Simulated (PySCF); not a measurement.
**C₃H₇FOSi: core binding energies at several levels of theory**

Aim: compute the core binding energies of C₃H₇FOSi (`O=C[C@@H](F)C[SiH3]`) at several levels, and see how far they spread and what each costs.

The runs use PySCF 2.14.0, with density-fitted response routines of our own; the level of theory stands in each step. All values are computed, except where a source is named. Atoms are numbered from 0 throughout.

### 1 The starting structure

13 atoms, charge 0, multiplicity 1; geometry from: GFN2-xTB. The atoms were then displaced at random by about 0.01 Å, so the start is not that level's minimum.

Bonds of the start (Å): O0–C1 1.20, C1–C2 1.50, C2–F3 1.34, C2–C4 1.53, C4–Si5 1.93, C1–H6 1.09, C2–H7 1.11, C4–H8 1.07, C4–H9 1.08, Si5–H10 1.44, Si5–H11 1.48, Si5–H12 1.45.

### 2 Geometry optimisation at PBE0-D3(BJ)/def2-SVP

Job settings and geometry (Å):

```
{"job": {"xc": "PBE0", "basis": "def2-SVP", "d3": "d3bj", "grid": 1, "shake": 0.01, "kind": "geom"}, "charge": 0, "multiplicity": 1}
O     -0.534680     1.663310     0.733930
C     -1.390700     0.863150     0.456230
C     -1.063020    -0.567100     0.160670
F     -2.103890    -1.179010    -0.417530
C      0.195210    -0.675380    -0.700580
Si     1.653690     0.331410     0.051750
H     -2.450600     1.106520     0.403730
H     -0.877280    -1.070130     1.127720
H     -0.041380    -0.293410    -1.668200
H      0.458140    -1.722800    -0.785230
H      1.715310     1.681110    -0.458880
H      2.853560    -0.393960    -0.415420
H      1.591480     0.239390     1.501490
```

The run is started by

```bash
$ OMP_NUM_THREADS=1 python probes_run.py task.json out
```

The driver reads the jobs from task.json and runs them one after another.

The log of the run:

```text
step   0  E = -582.31716112  max force = 0.033434
step   1  E = -582.32385958  max force = 0.007718
step   2  E = -582.32412340  max force = 0.004758
step   3  E = -582.32393178  max force = 0.006335
step   4  E = -582.32421834  max force = 0.000896
step   5  E = -582.32422712  max force = 0.000524
step   6  E = -582.32422839  max force = 0.000296
optimisation converged
```

It took 42 s on 1 thread of Arm Neoverse V1, shared host; peak memory 0.54 GiB.

Along the way: (the energy doesn't fall at every step)

```csv
step,energy from step 0 (eV),largest force component (eV/Å)
0,0.0000,1.7192
1,-0.1823,0.3969
2,-0.1895,0.2447
3,-0.1842,0.3258
4,-0.1920,0.0461
5,-0.1923,0.0269
6,-0.1923,0.0152
```

Distances of close pairs at the start and the end, largest changes first:

```csv
bond,before (Å),after (Å),change (Å)
Si5–H10,1.444,1.488,+0.043
Si5–H12,1.454,1.493,+0.039
C2–F3,1.339,1.377,+0.038
C4–H8,1.067,1.103,+0.036
C1–H6,1.089,1.119,+0.031
C4–Si5,1.925,1.905,-0.020
Si5–H11,1.478,1.498,+0.020
C4–H9,1.083,1.101,+0.018
```

The next job starts from the end point, and lists it.

```csv
at the end point,value
point group (found at 0.08 Å tolerance),C1
"rotational constants (GHz, main isotopes)","4.084, 2.015, 1.423"
dipole moment (D),1.19
```

### 3 Core-electron binding energies: SCAN, X2C

Job settings and geometry (Å):

```
{"job": {"kind": "xps"}, "charge": 0, "multiplicity": 1}
O     -0.707533     1.753739     0.754025
C     -1.487696     0.886147     0.469765
C     -1.064253    -0.536286     0.174955
F     -2.123904    -1.173508    -0.430588
C      0.187630    -0.628319    -0.666271
Si     1.735132     0.247717     0.017620
H     -2.592349     1.061094     0.422255
H     -0.900448    -1.022233     1.157901
H     -0.026218    -0.231529    -1.673345
H      0.439172    -1.693075    -0.793670
H      1.846964     1.664070    -0.423950
H      2.913959    -0.497796    -0.527806
H      1.779323     0.149371     1.507033
```

Level: delta-SCF UKS SCAN, pcX-2 on the ionised atom, pcseg-1 elsewhere, spin-free X2C.

The log of the run:

```text
ground state, core basis on atom 0 (O), 154 functions
  cycle   1  E = -583.50861811  |g| = 9.08e-01
  cycle   2  E = -582.72329832  |g| = 2.15e+00
  cycle   3  E = -583.64140836  |g| = 2.97e-01
  cycle   4  E = -583.65797278  |g| = 1.13e-01
  cycle   5  E = -583.66029169  |g| = 2.87e-02
  cycle   6  E = -583.66038965  |g| = 1.53e-02
  cycle   7  E = -583.66043947  |g| = 3.92e-03
  cycle   8  E = -583.66044219  |g| = 1.07e-03
  cycle   9  E = -583.66044259  |g| = 1.33e-04
  E(ground) = -583.69602102 Eh
hole in O 1s of atom 0
  cycle   1  E = -563.03005247  |g| = 2.22e+00
  cycle   2  E = -561.42651690  |g| = 2.41e+00
  cycle   3  E = -563.51732502  |g| = 7.53e-01
  cycle   4  E = -563.79705002  |g| = 4.15e-01
  cycle   5  E = -563.84831793  |g| = 1.67e-01
  cycle   6  E = -563.85719376  |g| = 6.35e-02
  cycle   7  E = -563.85875252  |g| = 1.39e-02
  cycle   8  E = -563.85883635  |g| = 6.86e-03
  cycle   9  E = -563.85886150  |g| = 1.87e-03
  cycle  10  E = -563.85886326  |g| = 5.32e-04
  cycle  11  E = -563.85886255  |g| = 2.38e-04
  E(ion) = -563.89564114 Eh   <S^2> = 0.7667   hole on atom = 1.000   binding energy = 538.796 eV
ground state, core basis on atom 1 (C), 154 functions
  cycle   1  E = -583.63704957  |g| = 8.22e-02
  cycle   2  E = -583.63320985  |g| = 1.52e-01
  cycle   3  E = -583.63753564  |g| = 3.23e-02
  cycle   4  E = -583.63773439  |g| = 6.75e-03
  cycle   5  E = -583.63774688  |g| = 8.92e-04
  cycle   6  E = -583.63774599  |g| = 3.03e-04
  E(ground) = -583.67558932 Eh
hole in C 1s of atom 1
  cycle   1  E = -572.28084189  |g| = 1.50e+00
  cycle   2  E = -569.96825554  |g| = 2.32e+00
  cycle   3  E = -572.56995821  |g| = 6.68e-01
  cycle   4  E = -572.65272733  |g| = 6.55e-01
  cycle   5  E = -572.80260092  |g| = 2.52e-01
  cycle   6  E = -572.82957574  |g| = 7.25e-02
  cycle   7  E = -572.83204445  |g| = 2.73e-02
  cycle   8  E = -572.83229973  |g| = 1.86e-02
  cycle   9  E = -572.83251970  |g| = 9.80e-03
  cycle  10  E = -572.83265152  |g| = 6.88e-03
  cycle  11  E = -572.83277987  |g| = 5.36e-03
  cycle  12  E = -572.83284056  |g| = 1.94e-03
  cycle  13  E = -572.83284341  |g| = 1.46e-03
  cycle  14  E = -572.83284384  |g| = 1.10e-03
  cycle  15  E = -572.83284531  |g| = 3.22e-04
  E(ion) = -572.86912231 Eh   <S^2> = 0.8937   hole on atom = 1.000   binding energy = 294.059 eV
ground state, core basis on atom 2 (C), 154 functions
  cycle   1  E = -583.63841870  |g| = 6.20e-02
  cycle   2  E = -583.63805096  |g| = 5.15e-02
  cycle   3  E = -583.63807154  |g| = 5.02e-02
  cycle   4  E = -583.63854918  |g| = 1.11e-02
  cycle   5  E = -583.63857255  |g| = 1.78e-03
  cycle   6  E = -583.63857494  |g| = 5.17e-04
  cycle   7  E = -583.63857515  |g| = 6.48e-05
  E(ground) = -583.67570875 Eh
hole in C 1s of atom 2
  cycle   1  E = -572.28776408  |g| = 1.51e+00
  cycle   2  E = -568.36962956  |g| = 2.96e+00
  cycle   3  E = -572.43116204  |g| = 9.65e-01
  cycle   4  E = -572.71010256  |g| = 6.05e-01
  cycle   5  E = -572.83548035  |g| = 1.78e-01
  cycle   6  E = -572.84038396  |g| = 1.47e-01
  cycle   7  E = -572.84818886  |g| = 1.66e-02
  cycle   8  E = -572.84830605  |g| = 6.38e-03
  cycle   9  E = -572.84832839  |g| = 2.84e-03
  cycle  10  E = -572.84833464  |g| = 1.29e-03
  cycle  11  E = -572.84833414  |g| = 4.56e-04
  E(ion) = -572.88595878 Eh   <S^2> = 0.7722   hole on atom = 1.000   binding energy = 293.604 eV
ground state, core basis on atom 3 (F), 154 functions
  cycle   1  E = -583.67792439  |g| = 1.18e-01
  cycle   2  E = -583.67753334  |g| = 6.48e-02
  cycle   3  E = -583.67752153  |g| = 6.60e-02
  cycle   4  E = -583.67811480  |g| = 8.29e-03
  cycle   5  E = -583.67812908  |g| = 1.99e-03
  cycle   6  E = -583.67812897  |g| = 3.14e-04
  E(ground) = -583.71770958 Eh
hole in F 1s of atom 3
  cycle   1  E = -557.31827419  |g| = 2.58e+00
  cycle   2  E = -556.02356822  |g| = 2.59e+00
  cycle   3  E = -557.49435348  |g| = 1.21e+00
  cycle   4  E = -558.03662954  |g| = 6.73e-01
  cycle   5  E = -558.17415227  |g| = 3.06e-01
  cycle   6  E = -558.21187907  |g| = 6.54e-02
  cycle   7  E = -558.21379484  |g| = 8.14e-03
  cycle   8  E = -558.21381972  |g| = 3.83e-03
  cycle   9  E = -558.21382773  |g| = 1.03e-03
  cycle  10  E = -558.21382875  |g| = 2.66e-04
  E(ion) = -558.25946134 Eh   <S^2> = 0.7574   hole on atom = 1.000   binding energy = 692.754 eV
ground state, core basis on atom 4 (C), 154 functions
  cycle   1  E = -583.63322953  |g| = 8.12e-02
  cycle   2  E = -583.63221715  |g| = 9.92e-02
  cycle   3  E = -583.63369607  |g| = 2.19e-02
  cycle   4  E = -583.63376644  |g| = 5.33e-03
  cycle   5  E = -583.63377511  |g| = 1.31e-03
  cycle   6  E = -583.63377454  |g| = 5.92e-04
  cycle   7  E = -583.63377514  |g| = 6.94e-05
  E(ground) = -583.67152522 Eh
hole in C 1s of atom 4
  cycle   1  E = -572.37231302  |g| = 1.51e+00
  cycle   2  E = -571.57757689  |g| = 1.90e+00
  cycle   3  E = -572.88143841  |g| = 4.05e-01
  cycle   4  E = -572.90298209  |g| = 3.46e-01
  cycle   5  E = -572.94223404  |g| = 1.01e-01
  cycle   6  E = -572.94520413  |g| = 5.48e-02
  cycle   7  E = -572.94630066  |g| = 7.86e-03
  cycle   8  E = -572.94632615  |g| = 3.30e-03
  cycle   9  E = -572.94633415  |g| = 1.02e-03
  cycle  10  E = -572.94633478  |g| = 5.12e-04
  cycle  11  E = -572.94633474  |g| = 1.56e-04
  E(ion) = -572.98288985 Eh   <S^2> = 0.7684   hole on atom = 1.000   binding energy = 290.853 eV
ground state, core basis on atom 5 (Si), 165 functions
  cycle   1  E = -583.72610277  |g| = 2.87e-01
  cycle   2  E = -583.72616738  |g| = 3.73e-02
  cycle   3  E = -583.72614723  |g| = 2.96e-02
  cycle   4  E = -583.72627317  |g| = 8.76e-03
  cycle   5  E = -583.72628545  |g| = 2.04e-03
  cycle   6  E = -583.72628880  |g| = 5.90e-04
  cycle   7  E = -583.72628802  |g| = 1.58e-04
  E(ground) = -583.72224275 Eh
hole in Si 1s of atom 5
  cycle   1  E = -514.80123434  |g| = 4.35e+00
  cycle   2  E = -514.89367898  |g| = 2.13e+00
  cycle   3  E = -515.54041560  |g| = 7.44e-01
  cycle   4  E = -515.81523866  |g| = 3.26e-01
  cycle   5  E = -515.84107191  |g| = 2.02e-01
  cycle   6  E = -515.85572893  |g| = 6.53e-02
  cycle   7  E = -515.85712992  |g| = 3.14e-02
  cycle   8  E = -515.85746158  |g| = 8.17e-03
  cycle   9  E = -515.85748896  |g| = 2.75e-03
  cycle  10  E = -515.85749175  |g| = 6.60e-04
  cycle  11  E = -515.85749171  |g| = 2.07e-04
  E(ion) = -515.86159336 Eh   <S^2> = 0.7524   hole on atom = 1.000   binding energy = 1846.582 eV
hole in Si 2p of atom 5
  cycle   1  E = -579.46043006  |g| = 1.23e+00
  cycle   2  E = -579.35286263  |g| = 1.07e+00
  cycle   3  E = -579.74644417  |g| = 2.58e-01
  cycle   4  E = -579.77678830  |g| = 1.23e-01
  cycle   5  E = -579.77965687  |g| = 7.62e-02
  cycle   6  E = -579.78182295  |g| = 2.86e-02
  cycle   7  E = -579.78214413  |g| = 6.74e-03
  cycle   8  E = -579.78215732  |g| = 2.69e-03
  cycle   9  E = -579.78216124  |g| = 5.91e-04
  cycle  10  E = -579.78216089  |g| = 1.79e-04
  E(ion) = -579.78997010 Eh   <S^2> = 0.7521   hole on atom = 1.003   binding energy = 107.003 eV
  2p3/2 = 106.802 eV   2p1/2 = 107.426 eV
```

It took 54 s on 1 thread of Arm Neoverse V1, shared host; peak memory 0.61 GiB.

Binding energies by hole, beside the orbital energy of the ground state; the difference holds orbital relaxation and, for a density functional, its self-interaction error:

```csv
hole,stands for,environment,ΔSCF (eV; 2p as the shell's mean),−ε (eV),⟨S²⟩
O1s on O0,O0,aldehyde oxygen,538.80,517.4,0.767
C1s on C1,C1,aldehyde carbonyl carbon,294.06 (doubtful),276.7,0.894
C1s on C2,C2,"sp3 CH bonded to F, α to a carbonyl",293.60,276.5,0.772
F1s on F3,F3,fluorine on an sp3 carbon,692.75,666.9,0.757
C1s on C4,C4,sp3 CH2 bonded to Si,290.85,274.1,0.768
Si1s on Si5,Si5,"silicon bonded to C, 3 H",1846.58,1793.3,0.752
Si2p on Si5,Si5,"silicon bonded to C, 3 H",107.01,96.2,0.752
```

Doubtful: the ion did not converge, its hole moved, or its ⟨S²⟩ is well above 0.75.

With the spin-orbit splitting: Si5 2p3/2 106.80, 2p1/2 107.43 eV. The table gives each 2p level as the mean over the whole 2p shell (two parts 2p3/2, one part 2p1/2), which differs a little from the single hole in the log.

### 4 Core-electron binding energies: B3LYP, X2C

Same as in step 3 but for these lines:

```diff
@@ -1,2 +1,2 @@
-{"job": {"kind": "xps"}, "charge": 0, "multiplicity": 1}
+{"job": {"kind": "xps", "xc": "B3LYP"}, "charge": 0, "multiplicity": 1}
 O     -0.707533     1.753739     0.754025
```

Method: delta-SCF UKS B3LYP, pcX-2 on the ionised atom, pcseg-1 elsewhere, spin-free X2C.

The log of the run:

```text
ground state, core basis on atom 0 (O), 154 functions
  cycle   1  E = -583.64034236  |g| = 9.28e-01
  cycle   2  E = -583.00939927  |g| = 2.02e+00
  cycle   3  E = -583.79247222  |g| = 1.98e-01
  cycle   4  E = -583.79873312  |g| = 1.04e-01
  cycle   5  E = -583.80060271  |g| = 1.67e-02
  cycle   6  E = -583.80064983  |g| = 7.20e-03
  cycle   7  E = -583.80066170  |g| = 1.44e-03
  cycle   8  E = -583.80066235  |g| = 5.16e-04
  cycle   9  E = -583.80066220  |g| = 5.95e-05
  E(ground) = -583.80080827 Eh
hole in O 1s of atom 0
  cycle   1  E = -563.18284092  |g| = 2.23e+00
  cycle   2  E = -561.74249611  |g| = 2.39e+00
  cycle   3  E = -563.73741616  |g| = 6.58e-01
  cycle   4  E = -563.96697004  |g| = 3.18e-01
  cycle   5  E = -563.99962444  |g| = 1.19e-01
  cycle   6  E = -564.00419603  |g| = 4.14e-02
  cycle   7  E = -564.00479115  |g| = 6.41e-03
  cycle   8  E = -564.00480894  |g| = 3.04e-03
  cycle   9  E = -564.00481359  |g| = 8.44e-04
  cycle  10  E = -564.00481494  |g| = 2.72e-04
  E(ion) = -564.00499151 Eh   <S^2> = 0.7592   hole on atom = 1.000   binding energy = 538.672 eV
ground state, core basis on atom 1 (C), 154 functions
  cycle   1  E = -583.77815813  |g| = 6.95e-02
  cycle   2  E = -583.77593199  |g| = 1.23e-01
  cycle   3  E = -583.77869002  |g| = 1.63e-02
  cycle   4  E = -583.77873982  |g| = 3.74e-03
  cycle   5  E = -583.77874285  |g| = 4.59e-04
  E(ground) = -583.77868156 Eh
hole in C 1s of atom 1
  cycle   1  E = -572.42506074  |g| = 1.50e+00
  cycle   2  E = -570.27653249  |g| = 2.25e+00
  cycle   3  E = -572.73778349  |g| = 6.21e-01
  cycle   4  E = -572.86648299  |g| = 5.05e-01
  cycle   5  E = -572.95051237  |g| = 1.82e-01
  cycle   6  E = -572.96257419  |g| = 5.61e-02
  cycle   7  E = -572.96399423  |g| = 1.37e-02
  cycle   8  E = -572.96410616  |g| = 6.30e-03
  cycle   9  E = -572.96415248  |g| = 3.28e-03
  cycle  10  E = -572.96418442  |g| = 1.90e-03
  cycle  11  E = -572.96420410  |g| = 8.61e-04
  cycle  12  E = -572.96420730  |g| = 3.00e-04
  E(ion) = -572.96418148 Eh   <S^2> = 0.7886   hole on atom = 1.000   binding energy = 294.278 eV
ground state, core basis on atom 2 (C), 154 functions
  cycle   1  E = -583.77838902  |g| = 4.80e-02
  cycle   2  E = -583.77826342  |g| = 3.82e-02
  cycle   3  E = -583.77847273  |g| = 1.82e-02
  cycle   4  E = -583.77852607  |g| = 3.73e-03
  cycle   5  E = -583.77852873  |g| = 9.13e-04
  cycle   6  E = -583.77852952  |g| = 2.43e-04
  E(ground) = -583.77834100 Eh
hole in C 1s of atom 2
  cycle   1  E = -572.43189790  |g| = 1.52e+00
  cycle   2  E = -568.90882219  |g| = 2.82e+00
  cycle   3  E = -572.66383334  |g| = 8.53e-01
  cycle   4  E = -572.89735729  |g| = 4.90e-01
  cycle   5  E = -572.97922626  |g| = 1.30e-01
  cycle   6  E = -572.98190841  |g| = 1.05e-01
  cycle   7  E = -572.98584413  |g| = 1.01e-02
  cycle   8  E = -572.98588787  |g| = 2.80e-03
  cycle   9  E = -572.98589432  |g| = 1.35e-03
  cycle  10  E = -572.98589477  |g| = 5.11e-04
  cycle  11  E = -572.98589497  |g| = 1.47e-04
  E(ion) = -572.98579537 Eh   <S^2> = 0.7614   hole on atom = 1.000   binding energy = 293.680 eV
ground state, core basis on atom 3 (F), 154 functions
  cycle   1  E = -583.82456931  |g| = 8.54e-02
  cycle   2  E = -583.82423715  |g| = 6.19e-02
  cycle   3  E = -583.82458384  |g| = 3.84e-02
  cycle   4  E = -583.82479074  |g| = 3.23e-03
  cycle   5  E = -583.82479207  |g| = 1.15e-03
  cycle   6  E = -583.82479312  |g| = 2.24e-04
  E(ground) = -583.82483779 Eh
hole in F 1s of atom 3
  cycle   1  E = -557.47599819  |g| = 2.60e+00
  cycle   2  E = -557.22056226  |g| = 2.26e+00
  cycle   3  E = -558.23023714  |g| = 6.01e-01
  cycle   4  E = -558.23637805  |g| = 5.98e-01
  cycle   5  E = -558.37234111  |g| = 1.16e-01
  cycle   6  E = -558.37774396  |g| = 3.02e-02
  cycle   7  E = -558.37814379  |g| = 4.71e-03
  cycle   8  E = -558.37815433  |g| = 1.46e-03
  cycle   9  E = -558.37815470  |g| = 3.98e-04
  E(ion) = -558.37810397 Eh   <S^2> = 0.7550   hole on atom = 1.000   binding energy = 692.441 eV
ground state, core basis on atom 4 (C), 154 functions
  cycle   1  E = -583.77442172  |g| = 5.49e-02
  cycle   2  E = -583.77408383  |g| = 5.88e-02
  cycle   3  E = -583.77463050  |g| = 1.45e-02
  cycle   4  E = -583.77466583  |g| = 2.58e-03
  cycle   5  E = -583.77466617  |g| = 7.23e-04
  cycle   6  E = -583.77466599  |g| = 1.47e-04
  E(ground) = -583.77461970 Eh
hole in C 1s of atom 4
  cycle   1  E = -572.51945421  |g| = 1.52e+00
  cycle   2  E = -571.92638304  |g| = 1.80e+00
  cycle   3  E = -573.04843807  |g| = 3.06e-01
  cycle   4  E = -573.07217290  |g| = 1.97e-01
  cycle   5  E = -573.08428061  |g| = 5.05e-02
  cycle   6  E = -573.08504634  |g| = 2.67e-02
  cycle   7  E = -573.08530741  |g| = 3.24e-03
  cycle   8  E = -573.08531397  |g| = 1.31e-03
  cycle   9  E = -573.08531425  |g| = 4.76e-04
  E(ion) = -573.08535127 Eh   <S^2> = 0.7598   hole on atom = 1.000   binding energy = 290.870 eV
ground state, core basis on atom 5 (Si), 165 functions
  cycle   1  E = -583.83998679  |g| = 1.65e-01
  cycle   2  E = -583.84005674  |g| = 3.89e-02
  cycle   3  E = -583.84008468  |g| = 2.71e-02
  cycle   4  E = -583.84020449  |g| = 9.28e-03
  cycle   5  E = -583.84022266  |g| = 2.09e-03
  cycle   6  E = -583.84022248  |g| = 4.18e-04
  E(ground) = -583.84036776 Eh
hole in Si 1s of atom 5
  cycle   1  E = -514.95298137  |g| = 4.39e+00
  cycle   2  E = -515.33862174  |g| = 1.97e+00
  cycle   3  E = -515.88590532  |g| = 5.31e-01
  cycle   4  E = -516.00881989  |g| = 2.00e-01
  cycle   5  E = -516.02687023  |g| = 6.55e-02
  cycle   6  E = -516.02838280  |g| = 1.46e-02
  cycle   7  E = -516.02842731  |g| = 9.40e-03
  cycle   8  E = -516.02846004  |g| = 2.28e-03
  cycle   9  E = -516.02846212  |g| = 5.05e-04
  cycle  10  E = -516.02846281  |g| = 1.76e-04
  E(ion) = -516.02860169 Eh   <S^2> = 0.7519   hole on atom = 1.000   binding energy = 1845.252 eV
hole in Si 2p of atom 5
  cycle   1  E = -579.58206477  |g| = 1.22e+00
  cycle   2  E = -579.61754067  |g| = 9.51e-01
  cycle   3  E = -579.89569629  |g| = 1.49e-01
  cycle   4  E = -579.90592518  |g| = 6.99e-02
  cycle   5  E = -579.90757231  |g| = 2.48e-02
  cycle   6  E = -579.90780863  |g| = 5.55e-03
  cycle   7  E = -579.90781991  |g| = 1.96e-03
  cycle   8  E = -579.90782106  |g| = 1.04e-03
  cycle   9  E = -579.90782224  |g| = 3.32e-04
  E(ion) = -579.90797545 Eh   <S^2> = 0.7523   hole on atom = 1.002   binding energy = 107.006 eV
  2p3/2 = 106.809 eV   2p1/2 = 107.427 eV
```

It took 62 s on 1 thread of Arm Neoverse V1, shared host; peak memory 0.7 GiB.

Binding energies by hole, beside the orbital energy of the ground state; the difference holds orbital relaxation and, for a density functional, its self-interaction error:

```csv
hole,stands for,environment,ΔSCF (eV; 2p as the shell's mean),−ε (eV),⟨S²⟩
O1s on O0,O0,aldehyde oxygen,538.67,521.6,0.759
C1s on C1,C1,aldehyde carbonyl carbon,294.28,280.0,0.789
C1s on C2,C2,"sp3 CH bonded to F, α to a carbonyl",293.68,279.9,0.761
F1s on F3,F3,fluorine on an sp3 carbon,692.44,672.3,0.755
C1s on C4,C4,sp3 CH2 bonded to Si,290.87,277.4,0.760
Si1s on Si5,Si5,"silicon bonded to C, 3 H",1845.25,1802.9,0.752
Si2p on Si5,Si5,"silicon bonded to C, 3 H",107.01,98.8,0.752
```

With the spin-orbit splitting: Si5 2p3/2 106.81, 2p1/2 107.43 eV. The table gives each 2p level as the mean over the whole 2p shell (two parts 2p3/2, one part 2p1/2), which differs a little from the single hole in the log.

(Continued in part 2 of 4.)
